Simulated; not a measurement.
# LaBi (Fm-3m): the equilibrium volume

At what volume is LaBi (Fm-3m) free of pressure? The start comes from a prototype table, not from a measured structure.

Program: an electronic-structure code. Level of theory: DFT PBEsol, scalar-relativistic, plane waves, PAW. These are calculated values, not measurements.

1 further run of the same task is left out (set aside as unsound or not needed).

## 1. The structure to begin with

Symmetry: Fm-3m, No. 225, cubic system. The conventional cell has a = 6.587 Å, b = 6.587 Å, c = 6.587 Å, α = 90.00°, β = 90.00°, γ = 90.00°. Around La (site symmetry m-3m) lie 6 Bi at 3.29 Å. Around Bi (site symmetry m-3m) lie 6 La at 3.29 Å.

Coordinates:

```xyz
2
Lattice="0.0000 3.2934 3.2934 3.2934 0.0000 3.2934 3.2934 3.2934 0.0000" Properties=species:S:1:pos:R:3 pbc="T T T"
La    3.2934    3.2934    3.2934
Bi    0.0000    0.0000    0.0000
```

## 2. The first run (PBEsol, 6×6×6 mesh)

Input file input.yaml:

```yaml
crystal:
  lattice:
    - [0.0, 3.29340535, 3.29340535]
    - [3.29340535, 0.0, 3.29340535]
    - [3.29340535, 3.29340535, 0.0]
  atoms:
    - { symbol: La, position: [0.5, 0.5, 0.5] }
    - { symbol: Bi, position: [0.0, 0.0, 0.0] }
basis:
  ecutwfc: 420
kpoints:
  mp_grid: { grid: [6, 6, 6] }
hamiltonian:
  xc: pbesol
scf:
  occupations: { method: gaussian, width: 0.1 }
output:
  forces: true
  stress: true
  eigenvalues: true
```

Started as:

```console
$ dft run input.yaml --threads 8 --pin off --max-ram 14336MiB --backend cpu --events-out ev --progress --plain --runs-dir out
```

Output, shortened:

```text
Warning: RAYON_NUM_THREADS=8 ignored (pool sized by the plan → 8); use --threads N
[...]
Pseudopotentials: kind: paw
Pseudopotential: La, paw, valence charge 11, recommended cutoff 420 eV (normal), La.paw
Pseudopotential: Bi, paw, valence charge 15, recommended cutoff 420 eV (normal), Bi.paw
Functional definition: PBEsol
[...]
Crystal: 2 atoms, lattice volume = 71.444 Å³
Basis set: ecut = 420 eV, 1411 PW (Γ), exchange–correlation on 64×64×64 points (8 copies of the dense FFT grid, shifted against one another)
Bands: 17, of which v1, the nominal top of the filled ones, is band 13 counted from 1 (12 counted from 0)
Symmetry: 48 space group operations
Space group: Fm-3m (ITA 225), of the structure as read, at distance tolerance 4.1e-5 Å
k-points: 16 of 216
[...]
SCF iter   1: F=—  HF=-18405.393776 eV  |F-HF|=—  |Δ(HF+E_count)|=         —  Δρ=1.66e-3  dr2=3.25e-3  ethr=1.77e-3  ⟨swp⟩=4.1  Hψ=1140  notcnv=0
[...]
SCF iter   6: F=-18405.393418 eV  HF=-18405.393418 eV  |F-HF|=6.29e-10  |Δ(HF+E_count)|=   3.49e-7  Δρ=3.32e-6  dr2=7.72e-9  ethr=3.85e-10  ⟨swp⟩=6.7  Hψ=1452  notcnv=0
[...]
SCF converged after 6 iterations
Free energy (F): -18405.393418 eV
[...]
E sigma→0 (E₀):  -18405.392337 eV
Entropy (-TS):   -0.002162 eV (-1.081 meV/atom)
Fermi energy:    9.930673 eV
[...]
--- Forces (eV/Å), atoms counted from 1 ---
  atom   1  La     0.00000000    -0.00000000     0.00000000
  atom   2  Bi    -0.00000000     0.00000000     0.00000000
[...]
--- Stress (GPa, compression-positive) ---
       -0.628860      -0.000000       0.000000
        0.000000      -0.628860      -0.000000
        0.000000      -0.000000      -0.628860
  P = ⅓ Tr σ = -0.6289 GPa (-6.289 kbar)
--- Band table (eV; the first three rows and the last of 16) ---
  k-point 0: bands = ["-22.6978", "-11.6211", "-11.6211", "-11.5698", "-11.5698", "-11.5698", "-6.3121", "-6.3121", "-6.3121", "-0.4463", "10.2534", "10.2534", "10.2534", "11.2185", "11.2185", "11.2185", "11.7224"]
[...]
```

Wall time 0.41 s (8 threads of AMD EPYC 9B14 (Zen 4), shared host); peak memory 0.47 GiB.

Read off: volume 35.722 Å³/atom, pressure -0.63 GPa, a metal on this mesh.

## 3. Full relaxation

Edit input.yaml of step 2 so:

```diff
@@ -11,3 +11,3 @@
 kpoints:
-  mp_grid: { grid: [6, 6, 6] }
+  mp_grid: { grid: [8, 8, 8] }
 hamiltonian:
@@ -15,3 +15,3 @@
 scf:
-  occupations: { method: gaussian, width: 0.1 }
+  occupations: { method: gaussian, width: 0.05 }
 output:
@@ -20 +20,6 @@
   eigenvalues: true
+relax:
+  adjacent_minimum: "off"
+  f_tol: 0.005
+  max_steps: 80
+  cell: { stress_tol: 0.05 }
```

Started as:

```console
$ dft run input.yaml --threads 8 --pin off --max-ram 14336MiB --backend cpu --events-out ev --progress --plain --runs-dir out
```

Output, shortened:

```text
Warning: RAYON_NUM_THREADS=8 ignored (pool sized by the plan → 8); use --threads N
[...]
Pseudopotentials: kind: paw
Pseudopotential: La, paw, valence charge 11, recommended cutoff 420 eV (normal), La.paw
Pseudopotential: Bi, paw, valence charge 15, recommended cutoff 420 eV (normal), Bi.paw
Functional definition: PBEsol
[...]
Crystal: 2 atoms, lattice volume = 71.444 Å³
Basis set: ecut = 420 eV, 1411 PW (Γ), exchange–correlation on 64×64×64 points (8 copies of the dense FFT grid, shifted against one another)
Bands: 17, of which v1, the nominal top of the filled ones, is band 13 counted from 1 (12 counted from 0)
Symmetry: 48 space group operations
Space group: Fm-3m (ITA 225), of the structure as read, at distance tolerance 4.1e-5 Å
k-points: 29 of 512
[...]
SCF iter   1: F=—  HF=-18405.399360 eV  |F-HF|=—  |Δ(HF+E_count)|=         —  Δρ=1.77e-3  dr2=3.67e-3  ethr=1.77e-3  ⟨swp⟩=4.1  Hψ=2082  notcnv=0
[...]
       -0.000000      -0.010056      -0.000000
       -0.000000      -0.000000      -0.010056
  P = ⅓ Tr σ = -0.0101 GPa (-0.101 kbar)
--- Band table (eV; the first three rows and the last of 29) ---
  k-point 0: bands = ["-22.4802", "-11.4687", "-11.4687", "-11.4153", "-11.4153", "-11.4153", "-6.0980", "-6.0980", "-6.0980", "-0.3115", "10.4351", "10.4351", "10.4351", "11.3971", "11.3971", "11.3971", "11.9281"]
[...]
--- Relaxed structure (3 steps of the walk, 3 accepted, 1 SCFs on fresh bases) ---
  F+E_penalty+E_count = -18405.40128621 eV   max|allowed force component| = 1.052e-29 eV/Å   (the final SCF, on the basis selected at the relaxed cell)
  cell:  # Å, volume = 70.4723 Å³
    - [-1.4135129407778374e-33, 3.2784065939166607, 3.2784065939166607]
    - [3.2784065939166607, 7.380590182014409e-34, 3.2784065939166607]
    - [3.2784065939166607, 3.2784065939166607, 3.789816202898573e-35]
  atoms:
    - { symbol: La, position: [0.49999999999999994, 0.49999999999999994, 0.49999999999999994] }
    - { symbol: Bi, position: [-2.0223771496396484e-34, 2.119841108658328e-34, 1.7056192828341199e-35] }
```

It took 1.5 s on 8 threads of AMD EPYC 9B14 (Zen 4), shared host; peak memory 0.53 GiB.

How the relaxation went:

| step | energy from step 1 (meV/atom) | largest force component (eV/Å) | pressure (GPa) | volume (Å³/atom) |
| --- | --- | --- | --- | --- |
| 1 | 0.0 | 0.000 | -0.71 | 35.722 |
| 2 | -0.8 | 0.000 | 0.42 | 34.954 |
| 3 | -1.1 | 0.000 | -0.01 | 35.236 |
| 4 | -1.1 | 0.000 | -0.01 | 35.236 |

Step 1 is the start. Step 4 repeats the geometry before it on a plane-wave basis chosen anew for the final cell, which leaves the energy as it was. The run keeps the 48 symmetry operations that it found, so it can't reach a distortion that breaks them.

This gives: volume 35.236 Å³/atom, pressure -0.01 GPa, a metal on this mesh.

## 4. The cell, before and after

The cell before and after:

| cell as typed | before | after | change |
| --- | --- | --- | --- |
| a (Å) | 4.658 | 4.636 | -0.5 % |
| b (Å) | 4.658 | 4.636 | -0.5 % |
| c (Å) | 4.658 | 4.636 | -0.5 % |
| volume (Å³/atom) | 35.722 | 35.236 | -1.4 % |
| shortest distance (Å) | 3.293 | 3.278 | -0.5 % |
| space group | Fm-3m | Fm-3m | same |

## 5. Summary of results

| quantity | value |
| --- | --- |
| volume | 35.236 Å³/atom |
| pressure | -0.01 GPa |
| conventional cell | a = 6.557 Å, b = 6.557 Å, c = 6.557 Å, α = 90.00°, β = 90.00°, γ = 90.00° |
| gap on the mesh | none (metal) |

**Reading.** From the first run shown, the volume went from 35.72 to 35.24 Å³/atom (-1.4 %) in 2 runs, where the pressure is zero within 0.01 GPa. Spin–orbit coupling is left out, though the cell holds Bi; in elements this heavy it can shift levels and gaps by tenths of an eV.
